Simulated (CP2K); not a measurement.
# BSiH4ClO (SMILES OB[SiH2]Cl): PM6

Aim: the vertical singlet–triplet gap of BSiH4ClO at PM6, from 2 runs. 

Program for the calculation: CP2K 2026.2.

1 further run of the same task is left out (set aside as unsound or not needed).

### 1 The structure to begin with

BSiH4ClO has 8 atoms, charge 0, and is taken as a singlet. SMILES: `OB[SiH2]Cl`. The coordinates come from a GFN2-xTB relaxation. This is one conformer, not always the lowest.

Bond lengths: O1–B2 1.328 Å, B2–Si3 1.983 Å, Si3–Cl4 2.049 Å, O1–H5 0.959 Å, B2–H6 1.179 Å, Si3–H7 1.466 Å, Si3–H8 1.476 Å. Angles: O1–B2–Si3 123.7°, B2–Si3–Cl4 109.2°, O1–B2–H6 112.8°, Si3–B2–H6 123.5°, B2–O1–H5 119.3°, B2–Si3–H7 118.1°, B2–Si3–H8 114.2°, Cl4–Si3–H7 105.0°, Cl4–Si3–H8 103.6°, H7–Si3–H8 105.3°.

### 2 A single-point energy at PM6

job.inp reads:

```
&FORCE_EVAL
  METHOD QUICKSTEP
  &DFT
    CHARGE 0
    MULTIPLICITY 1
    &QS
      METHOD PM6
      EPS_DEFAULT 1.0E-10
      &SE
        &COULOMB
          CUTOFF [angstrom] 50
          RC_RANGE [angstrom] 0
        &END COULOMB
        &EXCHANGE
          CUTOFF [angstrom] 50
          RC_RANGE [angstrom] 0
        &END EXCHANGE
      &END SE
    &END QS
    &POISSON
      PERIODIC NONE
      POISSON_SOLVER ANALYTIC
    &END POISSON
    &SCF
      SCF_GUESS ATOMIC
      EPS_SCF 1.0E-07
      MAX_SCF 100
      &DIAGONALIZATION
        ALGORITHM STANDARD
      &END DIAGONALIZATION
      &MIXING
        METHOD DIRECT_P_MIXING
        ALPHA 0.4
      &END MIXING
    &END SCF
    &PRINT
      &MOMENTS
        PERIODIC F
        REFERENCE COM
        MAX_MOMENT 1
      &END MOMENTS
      &MO ON
        ENERGIES T
        OCCUPATION_NUMBERS T
        NDIGITS 6
        &EACH
          QS_SCF 0
        &END EACH
        ADD_LAST NUMERIC
      &END MO
      &HIRSHFELD OFF
      &END HIRSHFELD
    &END PRINT
  &END DFT
  &SUBSYS
    &CELL
      ABC [angstrom] 14.2 14 13
      PERIODIC NONE
    &END CELL
    &COORD
      O     -1.560770     0.955330     0.660390
      B     -0.237960     0.874840     0.569020
      Si     0.708460    -0.497500    -0.505730
      Cl     0.740960    -2.263420     0.532010
      H     -2.103260     0.312440     0.199700
      H      0.314690     1.713600     1.185510
      H      2.106030    -0.245880    -0.871910
      H      0.031850    -0.849390    -1.768990
    &END COORD
    &TOPOLOGY
      &CENTER_COORDINATES
      &END CENTER_COORDINATES
    &END TOPOLOGY
  &END SUBSYS
&END FORCE_EVAL

&GLOBAL
  PROJECT_NAME job
  RUN_TYPE ENERGY
  PRINT_LEVEL MEDIUM
&END GLOBAL
```

Started as:

```console
$ OMP_NUM_THREADS=1 cp2k.psmp job.inp > job.out
```

The log of the run:

```text
CP2K| version string:                                       CP2K version 2026.2
[...]
 GLOBAL| Method name                                                        CP2K
[...]
 GLOBAL| Run type                                                         ENERGY
[...]
                             - Atoms:                                          8
[...]
                             - Spherical basis functions:                     30
[...]
 Number of electrons:                                                         24
[...]
     1 P_Mix/Diag. 0.40E+00    0.0     0.79194749       -22.4165589919 -2.24E+01
[...]
    23 DIIS/Diag.  0.50E-07    0.0     0.00000008       -26.7943514047 -1.31E-13
  *** SCF run converged in    23 steps ***
  Core-core repulsion energy [eV]:                           1113.32582386970557
  Core Hamiltonian energy [eV]:                             -1164.02624803292747
  Two-electron integral energy [eV]:                        -1356.82191419580545
  Electronic energy [eV]:                                   -1842.43720513083008
  Total energy [eV]:                                         -729.11138126112462
  Atomic reference energy [eV]:                               726.45139414752009
  Heat of formation [kcal/mol]:                               -61.34076492553023
[...]
 SE_DIPOLE| Moment [Debye]          0.79581917      -0.61586416       1.26682374
 SE_DIPOLE| Derivative [a.u.]       0.00000000       0.00000000       0.00000000
 ENERGY| Total FORCE_EVAL ( QS ) energy [hartree]            -26.794351404713765
[...]
```

It took 0.2 s on 1 thread of Arm Neoverse V2, shared host.

### 3 The triplet at the same level

mol.inp reads:

```
&FORCE_EVAL
    METHOD QUICKSTEP
    &DFT
        CHARGE 0
        MULTIPLICITY 3
        UNRESTRICTED_KOHN_SHAM T
        &QS
            METHOD PM6
            EPS_DEFAULT 1.0E-10
            &SE
                &COULOMB
                    CUTOFF [angstrom] 50
                    RC_RANGE [angstrom] 0
                &END COULOMB
                &EXCHANGE
                    CUTOFF [angstrom] 50
                    RC_RANGE [angstrom] 0
                &END EXCHANGE
            &END SE
        &END QS
        # isolated system
        &POISSON
            PERIODIC NONE
            POISSON_SOLVER ANALYTIC
        &END POISSON
        # self-consistent field
        &SCF
            SCF_GUESS ATOMIC
            EPS_SCF 1.0E-07
            MAX_SCF 50
            &OT ON
                MINIMIZER DIIS
                PRECONDITIONER FULL_ALL
            &END OT
            &OUTER_SCF
                EPS_SCF 1.0E-07
                MAX_SCF 10
            &END OUTER_SCF
        &END SCF
        &PRINT
            &MOMENTS
                PERIODIC F
                REFERENCE COM
                MAX_MOMENT 1
            &END MOMENTS
            &MO_CUBES
                NLUMO 1
                NHOMO -1
                WRITE_CUBE F
            &END MO_CUBES
            &HIRSHFELD OFF
            &END HIRSHFELD
        &END PRINT
    &END DFT
    &SUBSYS
        &CELL
            ABC [angstrom] 14.2 14 13
            PERIODIC NONE
        &END CELL
        &COORD
            O     -1.560770     0.955330     0.660390
            B     -0.237960     0.874840     0.569020
            Si     0.708460    -0.497500    -0.505730
            Cl     0.740960    -2.263420     0.532010
            H     -2.103260     0.312440     0.199700
            H      0.314690     1.713600     1.185510
            H      2.106030    -0.245880    -0.871910
            H      0.031850    -0.849390    -1.768990
        &END COORD
        &TOPOLOGY
            &CENTER_COORDINATES
            &END CENTER_COORDINATES
        &END TOPOLOGY
    &END SUBSYS
&END FORCE_EVAL

&GLOBAL
    PROJECT_NAME mol
    RUN_TYPE ENERGY
    PRINT_LEVEL MEDIUM
&END GLOBAL
```

Started as:

```console
$ OMP_NUM_THREADS=1 cp2k.psmp -i mol.inp -o mol.out
```

The log of the run:

```text
CP2K| version string:                                       CP2K version 2026.2
[...]
 GLOBAL| Method name                                                        CP2K
[...]
 GLOBAL| Run type                                                         ENERGY
[...]
                             - Atoms:                                          8
[...]
                             - Spherical basis functions:                     30
[...]
 Number of electrons:                                                         13
[...]
     1 OT DIIS     0.15E+00    0.0     0.12625867       -23.5204927710 -2.35E+01
[...]
    18 OT DIIS     0.15E+00    0.0     0.00000010       -26.6998956587 -3.38E-12
  *** SCF run converged in    18 steps ***
  Core-core repulsion energy [eV]:                           1113.32582386970557
  Core Hamiltonian energy [eV]:                             -1163.24222103922398
  Two-electron integral energy [eV]:                        -1353.24942505855620
  Electronic energy [eV]:                                   -1839.86693356850219
  Total energy [eV]:                                         -726.54110969879650
  Atomic reference energy [eV]:                               726.45139414752009
  Heat of formation [kcal/mol]:                                -2.06888992539301
[...]
 SE_DIPOLE| Moment [Debye]          0.95649175      -0.81066755       0.95683750
 SE_DIPOLE| Derivative [a.u.]       0.00000000       0.00000000       0.00000000
 *** WARNING in qs_scf_post_se.F:140 :: Printing of MO cube files not ***
 *** implemented for Semi-Empirical method.                           ***
 ENERGY| Total FORCE_EVAL ( QS ) energy [hartree]            -26.699895658696686
[...]
```

Wall time 0.96 s (1 thread of Arm Neoverse V2, shared host).

### 4 What came out

At PM6:

| quantity | value |
| --- | --- |
| singlet: total energy | -26.79435 Eh |
| singlet: dipole moment | 1.62 D |
| singlet: HOMO energy | -9.22 eV |
| singlet: heat of formation | -61.3 kcal/mol |
| triplet: total energy | -26.69990 Eh |
| triplet: dipole moment | 1.58 D |
| triplet: heat of formation | -2.1 kcal/mol |
| vertical energy of the triplet above the singlet | 2.570 eV |

**Reading.** At this shape the triplet lies 2.57 eV (59 kcal/mol) above the singlet.
